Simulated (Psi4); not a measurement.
# SiH3O4 (SMILES [O][Si](O)(O)O): U-wB97M-V/6-31G(d) (spherical functions)

What is the vertical ionisation energy of SiH3O4 at U-wB97M-V/6-31G* (spherical functions)? 

The results are computed with Psi4 1.11.

3 further runs of the same task are left out: 2 that didn't finish, 1 set aside as unsound or not needed.

### Step 1. The molecule

SiH3O4 has 8 atoms, charge 0, and is taken as a doublet. As SMILES, `[O][Si](O)(O)O`. The shape is that of a PBE0-D4/def2-TZVP optimisation. This is one conformer, not always the lowest.

Bond lengths: O1–Si2 1.656 Å, Si2–O3 1.631 Å, Si2–O4 1.622 Å, Si2–O5 1.624 Å, O3–H6 0.959 Å, O4–H7 0.959 Å, O5–H8 0.958 Å. Angles: O1–Si2–O3 102.2°, O1–Si2–O4 107.0°, O1–Si2–O5 116.5°, O3–Si2–O4 116.6°, O3–Si2–O5 108.2°, O4–Si2–O5 106.6°, Si2–O3–H6 117.6°, Si2–O4–H7 116.9°, Si2–O5–H8 118.2°.

### Step 2. The energy at U-wB97M-V/6-31G(d) (spherical functions)

Contents of calc.dat:

```
memory 2.2 GB

molecule mol {
  0 2
  O     -1.417600     0.247800     1.193000
  Si    -0.195800     0.058700     0.091000
  O      1.117100    -0.067300     1.049800
  O     -0.249900     1.339100    -0.902700
  O     -0.266300    -1.263500    -0.849700
  H      1.271400     0.633000     1.686700
  H     -0.094000     1.173100    -1.833800
  H     -0.165000    -2.120800    -0.434300
  units angstrom
  symmetry c1
  no_reorient
  no_com
}

set {
  reference uks
  puream true
  e_convergence 1e-09
  d_convergence 1e-08
  scf_type pk
  dft_radial_points 99
  dft_spherical_points 590
  maxiter 100
}

E = energy('wb97m-v/6-31G*')
```

The run is started by

```sh
$ psi4 -n 1 calc.dat calc.out
```

calc.out:

```text
[...]
  Running in c1 symmetry.
[...]
  Nuclear repulsion =  257.364163159559894
[...]
  Multiplicity = 2
[...]
  Nalpha       = 25
  Nbeta        = 24
[...]
    Number of basis functions: 80
[...]
   @UKS iter   1:  -591.86902594949299   -7.73022e-01   1.05521e-02 DIIS/ADIIS
[...]
   @UKS iter  22:  -592.16152531164130   -5.45697e-12   8.10102e-09 DIIS
[...]
   @S^2 Observed:                7.527307749E-01
[...]
    Orbital Energies [Eh]
    ---------------------
    Alpha Occupied:
       1A    -66.475118     2A    -19.402617     3A    -19.365392
       4A    -19.359730     5A    -19.359705     6A     -5.502169
       7A     -3.816651     8A     -3.816484     9A     -3.816074
      10A     -1.173593    11A     -1.139559    12A     -1.133250
      13A     -1.106284    14A     -0.701789    15A     -0.647328
      16A     -0.642313    17A     -0.551331    18A     -0.527992
      19A     -0.498456    20A     -0.486195    21A     -0.477201
      22A     -0.460825    23A     -0.456088    24A     -0.433692
      25A     -0.426325
    Alpha Virtual:
[...]
  @UKS Final Energy:  -592.16152531164130
   => Energetics <=
    Nuclear Repulsion Energy =            257.3641631595598938
    One-Electron Energy =               -1329.9981943293278164
    Two-Electron Energy =                 522.1043232885996304
    DFT Exchange-Correlation Energy =     -41.8316977321707100
    Empirical Dispersion Energy =           0.0000000000000000
    VV10 Nonlocal Energy =                  0.1998803016976949
    Total Energy =                       -592.1615253116412987
[...]
 Multipole Moments:
 ------------------------------------------------------------------------------------
     Multipole            Electronic (a.u.)      Nuclear  (a.u.)        Total (a.u.)
 ------------------------------------------------------------------------------------
 L = 1.  Multiply by 2.5417464519 to convert [e a0] to [Debye]
 Dipole X            :         16.1642019          -15.6136731            0.5505288
 Dipole Y            :         -5.0800570            4.8299510           -0.2501060
 Dipole Z            :         -8.8971544            8.7225978           -0.1745565
 Magnitude           :                                                    0.6293687
[...]
```

Run time: 3.4 min. Hardware: 1 thread of Intel Xeon 6975P-C (Granite Rapids), shared host; peak memory 1.5 GiB.

### Step 3. The singlet cation, same level

Contents of input.dat:

```
memory 2200 MB

molecule {
  1 1
  O
  Si 1 1.656188
  O 2 1.630607 1 102.21364
  O 2 1.621663 3 116.62692 1 116.34852
  O 2 1.624223 4 106.64247 1 125.36442
  H 3 0.959099 2 117.61851 4 61.98891
  H 4 0.958545 2 116.9402 5 -14.67851
  H 5 0.958009 2 118.21315 4 174.49635
  symmetry c1
}

set {
  basis 6-31G*
  puream true
  e_convergence 1e-09
  d_convergence 1e-08
  scf_type pk
  dft_radial_points 99
  dft_spherical_points 590
}

e_tot, wfn = energy('wb97m-v', return_wfn=True)
```

The run is started by

```sh
$ psi4 -n 1 input.dat output.dat
```

output.dat:

```text
[...]
  Running in c1 symmetry.
[...]
  Nuclear repulsion =  257.364151593250540
[...]
  Multiplicity = 1
[...]
  Nalpha       = 24
  Nbeta        = 24
[...]
    Number of basis functions: 80
[...]
   @RKS iter   1:  -591.44912253954976   -3.53119e-01   9.56266e-03 DIIS/ADIIS
[...]
   @RKS iter  25:  -591.68900910020056   -3.18323e-12   7.62844e-09 DIIS
[...]
    Orbital Energies [Eh]
    ---------------------
    Doubly Occupied:
       1A    -66.741463     2A    -19.749251     3A    -19.676328
       4A    -19.629197     5A    -19.597697     6A     -5.768244
       7A     -4.083209     8A     -4.082465     9A     -4.081855
      10A     -1.448489    11A     -1.405515    12A     -1.386265
      13A     -1.368884    14A     -0.962306    15A     -0.909551
      16A     -0.879544    17A     -0.826887    18A     -0.781481
      19A     -0.754813    20A     -0.738233    21A     -0.722396
      22A     -0.707000    23A     -0.699460    24A     -0.665831
[...]
  @RKS Final Energy:  -591.68900910020056
   => Energetics <=
    Nuclear Repulsion Energy =            257.3641515932505399
    One-Electron Energy =               -1316.7445145731935554
    Two-Electron Energy =                 509.0554793056875837
    DFT Exchange-Correlation Energy =     -41.5611094966011478
    Empirical Dispersion Energy =           0.0000000000000000
    VV10 Nonlocal Energy =                  0.1969840706561511
    Total Energy =                       -591.6890091002004510
[...]
 Multipole Moments:
 ------------------------------------------------------------------------------------
     Multipole            Electronic (a.u.)      Nuclear  (a.u.)        Total (a.u.)
 ------------------------------------------------------------------------------------
 L = 1.  Multiply by 2.5417464519 to convert [e a0] to [Debye]
 Dipole X            :         -0.2689895            0.2439036           -0.0250859
 Dipole Y            :         -0.2377883           -0.3764000           -0.6141882
 Dipole Z            :         -1.4929850            1.6901732            0.1971882
 Magnitude           :                                                    0.6455538
[...]
```

Run time: 4 min. Hardware: 1 thread of Intel Xeon 6975P-C (Granite Rapids), shared host; peak memory 1.4 GiB.

### Step 4. Outcome

Level: U-wB97M-V/6-31G* (spherical functions).

| quantity | value |
| --- | --- |
| doublet SiH3O4: total energy | -592.16153 Eh |
| doublet SiH3O4: dipole moment | 1.60 D |
| doublet SiH3O4: HOMO energy (highest over α and β) | -11.19 eV |
| doublet SiH3O4: LUMO energy (lowest over α and β) | -1.99 eV |
| doublet SiH3O4: ⟨S²⟩ | 0.753 |
| singlet cation: total energy | -591.68901 Eh |
| singlet cation: HOMO energy | -18.12 eV |
| singlet cation: LUMO energy | -12.57 eV |
| singlet cation: HOMO–LUMO gap | 5.55 eV |
| vertical ionisation energy (to the singlet cation) | 12.858 eV |

The vertical ionisation energy comes to 12.86 eV (297 kcal/mol). Only the singlet of the ionised species was computed; a triplet could lie lower.
